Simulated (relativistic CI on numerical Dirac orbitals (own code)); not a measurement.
# Cm⁵⁺: one ion under different settings

How much do the settings matter for Cm⁵⁺? One ion, several inputs.

Program: relativistic CI on numerical Dirac orbitals (own code) version 3. Level of theory: Dirac-Coulomb-Breit CI, KLI orbitals optimised for each configuration, model QED (radiative potential, 1s self-energy scaled to tabulated hydrogen-like ionisation energies), numerical settings as typed. These are calculated values, not measurements, unless marked.

### 1 Starting point

* ion: Cm⁵⁺ (Cm VI)
* nuclear charge: 96
* electrons: 91
* isotope: A = 247

### 2 Usual settings

The run's settings:

```ini
atom Cm  Z=96  charge=5  electrons=91
nucleus A=247  rms_radius_fm=5.8153
hamiltonian dirac-coulomb  breit=on  qed=on  c_scale=1
orbitals kli  potential=per-configuration
slater_scale 1
correlation none
mixing on
grid step=0.0125 r_max=53.9
scf mixing=0.4 start=green max_iterations=150 tolerance=2e-08 node_fill=0.05
configurations
  [Rn] 5f5
  [Rn] 5f4 7s
  [Rn] 5f3 7s2
end
```

On the command line:

```console
python run_levels.py task.json out
```

The settings of every run stand in task.json; they run in order.

Results of the run (chosen fields of its result record, rounded):

```text
status: converged
levels [i, E_cm, J2, conf, term, w_term, w_jj]:
  - [0, 0, 5, "5f5", "6H*", 0.7161, 0.4541]
  - [1, 4516.946, 7, "5f5", "6H*", 0.8333, 0.6354]
  - [2, 8711.7356, 9, "5f5", "6H*", 0.8839, 0.6085]
  - [3, 10588.649, 3, "5f5", "6F*", 0.7153, 0.6913]
  - [4, 10622.758, 5, "5f5", "6F*", 0.5261, 0.3937]
  - [5, 10983.205, 1, "5f5", "6F*", 0.8399, 0.4883]
  - [6, 12389.768, 11, "5f5", "6H*", 0.8528, 0.4669]
  - [7, 14637.1, 7, "5f5", "6F*", 0.7056, 0.4844]
  - [8, 15548.216, 13, "5f5", "6H*", 0.7551, 0.4063]
  - [9, 17640.197, 15, "5f5", "6H*", 0.5066, 0.4324]
  - [10, 18745.1, 9, "5f5", "6F*", 0.7927, 0.4439]
  - [11, 21053.46, 5, "5f5", "6F*", 0.3216, 0.5479]
  - [12, 22611.609, 11, "5f5", "6F*", 0.7857, 0.368]
  - [13, 22684.699, 15, "5f5", "4M*", 0.5004, 0.4237]
  - "... 16 more rows left out ..."
total_energy [Ha]: -31245.063156
n_levels_all: 447
overlap: 1.80403e-11
scf_iterations: [12, 12, 12]
orbital_energies [Ha]: {"1s": -4714.92, "2s": -896.978, "2p1/2": -867.132, "2p3/2": -693.429, "3s": -231.498, "3p1/2": -217.684, "3p3/2": -177.227, "3d3/2": -155.35, "3d5/2": -147.347, "4s": -62.5083, "4p1/2": -56.1535, "4p3/2": -45.3694, "4d3/2": -35.2751, "4d5/2": -33.3182, "4f5/2": -20.0397, "4f7/2": -19.5118, "5s": -16.0721, "5p1/2": -13.5201, "5p3/2": -10.8484, "5d3/2": -7.09081, "5d5/2": -6.68929, "6s": -4.33208, "6p1/2": -3.52997, "6p3/2": -3.01901, "5f5/2": -2.61563, "5f7/2": -2.55696}
configurations [conf, odd, states, E_av_Ha, breit_Ha, qed_Ha]:
  - ["5f5", 1, 2002, -31319.97824, 43.97, 31.23]
  - ["5f4 7s", 0, 2002, -31319.19175, 43.98, 31.23]
  - ["5f3 7s2", 1, 364, -31318.18428, 43.98, 31.23]
scf_steps of the first configuration [iteration, E_Ha, residual, outer_eigenvalue_Ha]:
  - [1, -31222.35211, 4.17, -5.269]
  - [2, -31309.45033, 1.46, -3.58]
  - [3, -31319.41738, 0.356, -3.044]
  - [4, -31319.81675, 0.235, -3.061]
  - [5, -31319.97512, 0.017, -3.022]
  - [6, -31319.97902, 0.00803, -3.02]
  - [7, -31319.97814, 0.000855, -3.018]
  - [8, -31319.97839, 0.000663, -3.019]
  - [9, -31319.97827, 0.000103, -3.019]
  - [10, -31319.97824, 2.6e-06, -3.019]
  - [11, -31319.97824, 1.69e-07, -3.019]
  - [12, -31319.97824, 1.93e-08, -3.019]
```

Run time: 0.54 s. Hardware: 1 thread of Neoverse-V1, shared host.

### 3 Potential mixing 0.1, end of the grid 161.7, node fill 0.2

Changes to the settings of step 2:

```diff
@@ -7,4 +7,4 @@
 mixing on
-grid step=0.0125 r_max=53.9
-scf mixing=0.4 start=green max_iterations=150 tolerance=2e-08 node_fill=0.05
+grid step=0.0125 r_max=161.7
+scf mixing=0.1 start=green max_iterations=150 tolerance=2e-08 node_fill=0.2
 configurations
```

Results of the run:

```text
status: converged
levels [i, E_cm, J2, conf, term, w_term]:
  - [0, 0, 5, "5f5", "6H*", 0.6969]
  - [1, 4765.4993, 7, "5f5", "6H*", 0.8229]
  - [2, 9121.0604, 9, "5f5", "6H*", 0.876]
  - [3, 10708.41, 5, "5f5", "6F*", 0.5005]
  - [4, 10763.171, 3, "5f5", "6F*", 0.6998]
  - [5, 11233.372, 1, "5f5", "6F*", 0.8304]
  - [6, 12877.881, 11, "5f5", "6H*", 0.8399]
  - [7, 14952.674, 7, "5f5", "6F*", 0.6904]
  - "... 22 more rows left out ..."
total_energy [Ha]: -31245.082141
n_levels_all: 447
overlap: 1.69915e-11
scf_iterations: [20, 15, 15]
orbital_energies [Ha]: {"1s": -4712.86, "2s": -895.854, "2p1/2": -865.884, "2p3/2": -692.34, "3s": -230.966, "3p1/2": -217.114, "3p3/2": -176.72, "3d3/2": -154.794, "3d5/2": -146.815, "4s": -62.2649, "4p1/2": -55.8991, "4p3/2": -45.1409, "4d3/2": -35.0397, "4d5/2": -33.0915, "4f5/2": -19.8197, "4f7/2": -19.296, "5s": -15.976, "5p1/2": -13.4257, "5p3/2": -10.7739, "5d3/2": -7.02237, "5d5/2": -6.62457, "6s": -4.29279, "6p1/2": -3.49381, "6p3/2": -2.98874, "5f5/2": -2.56995, "5f7/2": -2.51243}
configurations [conf, odd, states, E_av_Ha, breit_Ha, qed_Ha]:
  - ["5f5", 1, 2002, -31319.93616, 43.92, 31.22]
  - ["5f4 7s", 0, 2002, -31319.15009, 43.93, 31.22]
  - ["5f3 7s2", 1, 364, -31318.14345, 43.93, 31.23]
scf_steps of the first configuration [iteration, E_Ha, residual, outer_eigenvalue_Ha]:
  - [1, -31222.35211, 4.24, -5.269]
  - [2, -31251.70608, 3.57, -4.784]
  - [3, -31317.55502, 0.679, -2.918]
  - [4, -31318.3666, 0.497, -2.973]
  - [5, -31319.84501, 0.17, -3.004]
  - [6, -31319.94878, 0.0494, -3.007]
  - [7, -31319.94469, 0.0806, -3.019]
  - [8, -31319.92396, 0.0157, -2.979]
  - [9, -31319.9269, 0.0119, -2.981]
  - [10, -31319.93659, 0.000545, -2.989]
  - [11, -31319.93625, 0.000129, -2.989]
  - [12, -31319.93616, 1.79e-05, -2.989]
  - [13, -31319.93616, 1.57e-05, -2.989]
  - [14, -31319.93616, 1.95e-06, -2.989]
  - [15, -31319.93616, 1.69e-06, -2.989]
  - [16, -31319.93616, 2.59e-07, -2.989]
  - [17, -31319.93616, 6.97e-08, -2.989]
  - [18, -31319.93616, 2.55e-08, -2.989]
  - [19, -31319.93616, 2.32e-08, -2.989]
  - [20, -31319.93616, 1.02e-09, -2.989]
```

It took 0.64 s on 1 thread of Neoverse-V1, shared host.

### 4 Tolerance 1e-05, end of the grid 26.95

Changes to the settings of step 3:

```diff
@@ -7,4 +7,4 @@
 mixing on
-grid step=0.0125 r_max=161.7
-scf mixing=0.1 start=green max_iterations=150 tolerance=2e-08 node_fill=0.2
+grid step=0.0125 r_max=26.95
+scf mixing=0.4 start=green max_iterations=150 tolerance=1e-05 node_fill=0.05
 configurations
```

Results of the run:

```text
status: converged
levels [i, E_cm, J2, conf, term, w_term]:
  - [0, 0, 5, "5f5", "6H*", 0.7161]
  - [1, 4516.9537, 7, "5f5", "6H*", 0.8333]
  - [2, 8711.748, 9, "5f5", "6H*", 0.8839]
  - [3, 10588.653, 3, "5f5", "6F*", 0.7153]
  - [4, 10622.758, 5, "5f5", "6F*", 0.5261]
  - [5, 10983.211, 1, "5f5", "6F*", 0.8399]
  - [6, 12389.783, 11, "5f5", "6H*", 0.8528]
  - [7, 14637.107, 7, "5f5", "6F*", 0.7056]
  - "... 22 more rows left out ..."
total_energy [Ha]: -31245.063157
n_levels_all: 447
overlap: 1.80402e-11
scf_iterations: [10, 10, 10]
orbital_energies [Ha]: {"1s": -4714.92, "2s": -896.978, "2p1/2": -867.132, "2p3/2": -693.429, "3s": -231.498, "3p1/2": -217.684, "3p3/2": -177.227, "3d3/2": -155.35, "3d5/2": -147.347, "4s": -62.5083, "4p1/2": -56.1535, "4p3/2": -45.3694, "4d3/2": -35.2751, "4d5/2": -33.3182, "4f5/2": -20.0397, "4f7/2": -19.5118, "5s": -16.0721, "5p1/2": -13.5201, "5p3/2": -10.8484, "5d3/2": -7.0908, "5d5/2": -6.68928, "6s": -4.33208, "6p1/2": -3.52996, "6p3/2": -3.019, "5f5/2": -2.61563, "5f7/2": -2.55696}
configurations [conf, odd, states, E_av_Ha, breit_Ha, qed_Ha]:
  - ["5f5", 1, 2002, -31319.97824, 43.97, 31.23]
  - ["5f4 7s", 0, 2002, -31319.19175, 43.98, 31.23]
  - ["5f3 7s2", 1, 364, -31318.18428, 43.98, 31.23]
scf_steps of the first configuration [iteration, E_Ha, residual, outer_eigenvalue_Ha]:
  - [1, -31222.35211, 4.17, -5.269]
  - [2, -31309.45033, 1.46, -3.58]
  - [3, -31319.41738, 0.356, -3.044]
  - [4, -31319.81676, 0.235, -3.061]
  - [5, -31319.97512, 0.017, -3.022]
  - [6, -31319.97902, 0.00803, -3.02]
  - [7, -31319.97814, 0.000855, -3.018]
  - [8, -31319.97839, 0.000662, -3.019]
  - [9, -31319.97827, 0.000103, -3.019]
  - [10, -31319.97824, 2.6e-06, -3.019]
```

Run time: 0.51 s. Hardware: 1 thread of Neoverse-V1, shared host.

### 5 Speed-of-light factor 0.8, nuclear radius 5.2338

The run's settings:

```ini
atom Cm  Z=96  charge=5  electrons=91
nucleus A=247  rms_radius_fm=5.2338
hamiltonian dirac-coulomb  breit=on  qed=on  c_scale=0.8
orbitals kli  potential=per-configuration
slater_scale 1
correlation none
mixing on
grid step=0.0125 r_max=53.9
scf mixing=0.4 start=green max_iterations=150 tolerance=2e-08 node_fill=0.05
configurations
  [Rn] 5f5
  [Rn] 5f4 7s
  [Rn] 5f3 7s2
end
```

Results of the run:

```text
status: converged
levels [i, E_cm, J2, conf, term, w_term]:
  - [0, 0, 5, "5f5", "6H*", 0.5353]
  - [1, 7286.4713, 7, "5f5", "6H*", 0.7317]
  - [2, 11983.583, 5, "5f5", "6F*", 0.3328]
  - [3, 12705.493, 3, "5f5", "6F*", 0.5793]
  - [4, 13100.929, 9, "5f5", "6H*", 0.7932]
  - [5, 13847.949, 1, "5f5", "6F*", 0.7418]
  - [6, 17385.44, 11, "5f5", "6H*", 0.692]
  - [7, 18324.834, 7, "5f5", "6F*", 0.5697]
  - "... 22 more rows left out ..."
total_energy [Ha]: -34082.371479
n_levels_all: 447
overlap: 3.99808e-11
scf_iterations: [13, 13, 13]
orbital_energies [Ha]: {"1s": -5402.4, "2s": -1099.8, "2p1/2": -1067.34, "2p3/2": -694.202, "3s": -282.221, "3p1/2": -266.793, "3p3/2": -179.182, "3d3/2": -156.344, "3d5/2": -143.71, "4s": -76.4104, "4p1/2": -69.1905, "4p3/2": -45.7288, "4d3/2": -35.3015, "4d5/2": -32.2018, "4f5/2": -18.9518, "4f7/2": -18.1699, "5s": -19.6316, "5p1/2": -16.654, "5p3/2": -10.8137, "5d3/2": -6.97486, "5d5/2": -6.34964, "6s": -5.08555, "6p1/2": -4.1112, "6p3/2": -2.97026, "5f5/2": -2.39863, "5f7/2": -2.31873}
configurations [conf, odd, states, E_av_Ha, breit_Ha, qed_Ha]:
  - ["5f5", 1, 2002, -34230.56169, 80.46, 68.04]
  - ["5f4 7s", 0, 2002, -34230.19925, 80.47, 68.04]
  - ["5f3 7s2", 1, 364, -34229.66545, 80.48, 68.05]
scf_steps of the first configuration [iteration, E_Ha, residual, outer_eigenvalue_Ha]:
  - [1, -34080.36361, 4.83, -5.548]
  - [2, -34212.68948, 2.15, -3.599]
  - [3, -34229.26134, 0.551, -2.995]
  - [4, -34230.26258, 0.325, -3.035]
  - [5, -34230.54641, 0.0316, -2.978]
  - [6, -34230.5615, 0.00978, -2.973]
  - [7, -34230.56086, 0.0025, -2.969]
  - [8, -34230.5616, 0.000276, -2.97]
  - [9, -34230.56173, 0.000174, -2.97]
  - [10, -34230.56169, 1.92e-06, -2.97]
  - [11, -34230.56169, 7.52e-08, -2.97]
  - [12, -34230.56169, 3.2e-08, -2.97]
  - [13, -34230.56169, 8.28e-10, -2.97]
```

Run time: 0.56 s. Hardware: 1 thread of Neoverse-V1, shared host.

A changed speed of light describes a fictitious ion. The QED potentials keep the true α.

### 6 Potential mixing 0.9

The run's settings:

```ini
atom Cm  Z=96  charge=5  electrons=91
nucleus A=247  rms_radius_fm=5.8153
hamiltonian dirac-coulomb  breit=on  qed=on  c_scale=1
orbitals kli  potential=per-configuration
slater_scale 1
correlation none
mixing on
grid step=0.0125 r_max=53.9
scf mixing=0.9 start=green max_iterations=150 tolerance=2e-08 node_fill=0.05
configurations
  [Rn] 5f5
  [Rn] 5f4 7s
  [Rn] 5f3 7s2
end
```

Results of the run:

```text
status: converged
levels [i, E_cm, J2, conf, term, w_term]:
  - [0, 0, 5, "5f5", "6H*", 0.7161]
  - [1, 4516.946, 7, "5f5", "6H*", 0.8333]
  - [2, 8711.7356, 9, "5f5", "6H*", 0.8839]
  - [3, 10588.649, 3, "5f5", "6F*", 0.7153]
  - [4, 10622.758, 5, "5f5", "6F*", 0.5261]
  - [5, 10983.206, 1, "5f5", "6F*", 0.8399]
  - [6, 12389.768, 11, "5f5", "6H*", 0.8528]
  - [7, 14637.1, 7, "5f5", "6F*", 0.7056]
  - "... 22 more rows left out ..."
total_energy [Ha]: -31245.063156
n_levels_all: 447
overlap: 1.80409e-11
scf_iterations: [12, 11, 10]
orbital_energies [Ha]: {"1s": -4714.92, "2s": -896.978, "2p1/2": -867.132, "2p3/2": -693.429, "3s": -231.498, "3p1/2": -217.684, "3p3/2": -177.227, "3d3/2": -155.35, "3d5/2": -147.347, "4s": -62.5083, "4p1/2": -56.1535, "4p3/2": -45.3694, "4d3/2": -35.2751, "4d5/2": -33.3182, "4f5/2": -20.0397, "4f7/2": -19.5118, "5s": -16.0721, "5p1/2": -13.5201, "5p3/2": -10.8484, "5d3/2": -7.09081, "5d5/2": -6.68929, "6s": -4.33208, "6p1/2": -3.52997, "6p3/2": -3.01901, "5f5/2": -2.61563, "5f7/2": -2.55696}
configurations [conf, odd, states, E_av_Ha, breit_Ha, qed_Ha]:
  - ["5f5", 1, 2002, -31319.97824, 43.97, 31.23]
  - ["5f4 7s", 0, 2002, -31319.19175, 43.98, 31.23]
  - ["5f3 7s2", 1, 364, -31318.18428, 43.98, 31.23]
scf_steps of the first configuration [iteration, E_Ha, residual, outer_eigenvalue_Ha]:
  - [1, -31222.35211, 4.17, -5.269]
  - [2, -31263.51549, 4.54, -2.281]
  - [3, -31319.47074, 0.4, -3.418]
  - [4, -31319.88998, 0.19, -3.168]
  - [5, -31319.98065, 0.0285, -3.046]
  - [6, -31319.98071, 0.0186, -3.029]
  - [7, -31319.97825, 0.000136, -3.019]
  - [8, -31319.97825, 0.000133, -3.019]
  - [9, -31319.97824, 3.64e-06, -3.019]
  - [10, -31319.97824, 4.54e-07, -3.019]
  - [11, -31319.97824, 2.85e-08, -3.019]
  - [12, -31319.97824, 1.11e-09, -3.019]
```

Wall time 0.52 s (1 thread of Neoverse-V1, shared host).

### 7 Node fill 50

Changes to the settings of step 6:

```diff
@@ -8,3 +8,3 @@
 grid step=0.0125 r_max=53.9
-scf mixing=0.9 start=green max_iterations=150 tolerance=2e-08 node_fill=0.05
+scf mixing=0.4 start=green max_iterations=89 tolerance=2e-08 node_fill=50
 configurations
```

Results of the run:

```text
status: converged
levels [i, E_cm, J2, conf, term, w_term]:
  - [0, 0, 5, "5f5", "6H*", 0.5089]
  - [1, 7548.0388, 7, "5f5", "6H*", 0.7159]
  - [2, 11926.753, 5, "5f5", "6F*", 0.3125]
  - [3, 12733.565, 3, "5f5", "6F*", 0.5621]
  - [4, 13411.099, 9, "5f5", "6H*", 0.7781]
  - [5, 13973.096, 1, "5f5", "6F*", 0.7272]
  - [6, 17593.804, 11, "5f5", "6H*", 0.6659]
  - [7, 18368.737, 7, "5f5", "6F*", 0.552]
  - "... 22 more rows left out ..."
total_energy [Ha]: -31243.345177
n_levels_all: 447
overlap: 2.65821e-11
scf_iterations: [15, 12, 12]
orbital_energies [Ha]: {"1s": -4695.16, "2s": -887.683, "2p1/2": -856.424, "2p3/2": -684.573, "3s": -227.188, "3p1/2": -213.104, "3p3/2": -173.292, "3d3/2": -151.252, "3d5/2": -143.44, "4s": -60.278, "4p1/2": -53.9226, "4p3/2": -43.3829, "4d3/2": -33.3672, "4d5/2": -31.4814, "4f5/2": -18.3497, "4f7/2": -17.8507, "5s": -15.16, "5p1/2": -12.6471, "5p3/2": -10.0747, "5d3/2": -6.4338, "5d5/2": -6.06014, "6s": -3.99251, "6p1/2": -3.22328, "6p3/2": -2.75341, "5f5/2": -2.21163, "5f7/2": -2.16344}
configurations [conf, odd, states, E_av_Ha, breit_Ha, qed_Ha]:
  - ["5f5", 1, 2002, -31317.60173, 43.47, 31.09]
  - ["5f4 7s", 0, 2002, -31316.84761, 43.47, 31.09]
  - ["5f3 7s2", 1, 364, -31315.86716, 43.48, 31.1]
scf_steps of the first configuration [iteration, E_Ha, residual, outer_eigenvalue_Ha]:
  - [1, -31222.35211, 4.79, -5.269]
  - [2, -31314.98208, 1.65, -3.365]
  - [3, -31316.66566, 0.416, -2.803]
  - [4, -31317.83261, 0.296, -2.819]
  - [5, -31317.45869, 0.0331, -2.755]
  - [6, -31317.65679, 0.013, -2.755]
  - [7, -31317.60304, 0.00164, -2.752]
  - [8, -31317.59718, 0.00113, -2.753]
  - [9, -31317.60281, 0.000204, -2.753]
  - [10, -31317.60166, 7.48e-05, -2.753]
  - [11, -31317.60174, 2.18e-06, -2.753]
  - [12, -31317.60174, 3.12e-07, -2.753]
  - [13, -31317.60173, 9.84e-08, -2.753]
  - [14, -31317.60173, 2.12e-08, -2.753]
  - [15, -31317.60173, 1.38e-08, -2.753]
```

Run time: 0.57 s. Hardware: 1 thread of Neoverse-V1, shared host.

This setting is unsound; the numbers are not properties of the ion.

### 8 The runs side by side

| setting | total energy less usual (Ha) | largest shift of a level among the lowest eight of both runs, same label and place (cm⁻¹) | SCF iterations | time | lowest level | kind of change |
| --- | --- | --- | --- | --- | --- | --- |
| usual | 0 | 0 | 36 | 0.54 s | 5f5 6H°5/2 | - |
| potential mixing 0.1, end of the grid 161.7, node fill 0.2 | -0.019 | 488 | 50 | 0.64 s | 5f5 6H°5/2 | numerical |
| tolerance 1e-05, end of the grid 26.95 | -7.79e-07 | 0.0146 | 30 | 0.51 s | 5f5 6H°5/2 | numerical |
| speed-of-light factor 0.8, nuclear radius 5.2338 | -2.84e+03 | 5000 | 39 | 0.56 s | 5f5 6H°5/2 | unphysical constant |
| potential mixing 0.9 | 0 | 0 | 33 | 0.52 s | 5f5 6H°5/2 | numerical |
| node fill 50 | 1.72 | 5200 | 39 | 0.57 s | 5f5 6H°5/2 | unsound |

### 9 What came out

```
                    quantity           value
lowest level, usual settings      5f5 6H°5/2
                total energy  -31245.0632 Ha
            first excitation     4516.9 cm⁻¹
```

**Reading.** Among the runs whose levels can be followed, they move most under «node fill 50» (unsound), by up to 5200 cm⁻¹. No visible change in the result comes from «tolerance 1e-05, end of the grid 26.95» or «potential mixing 0.9». Only the listed configurations are in the model.
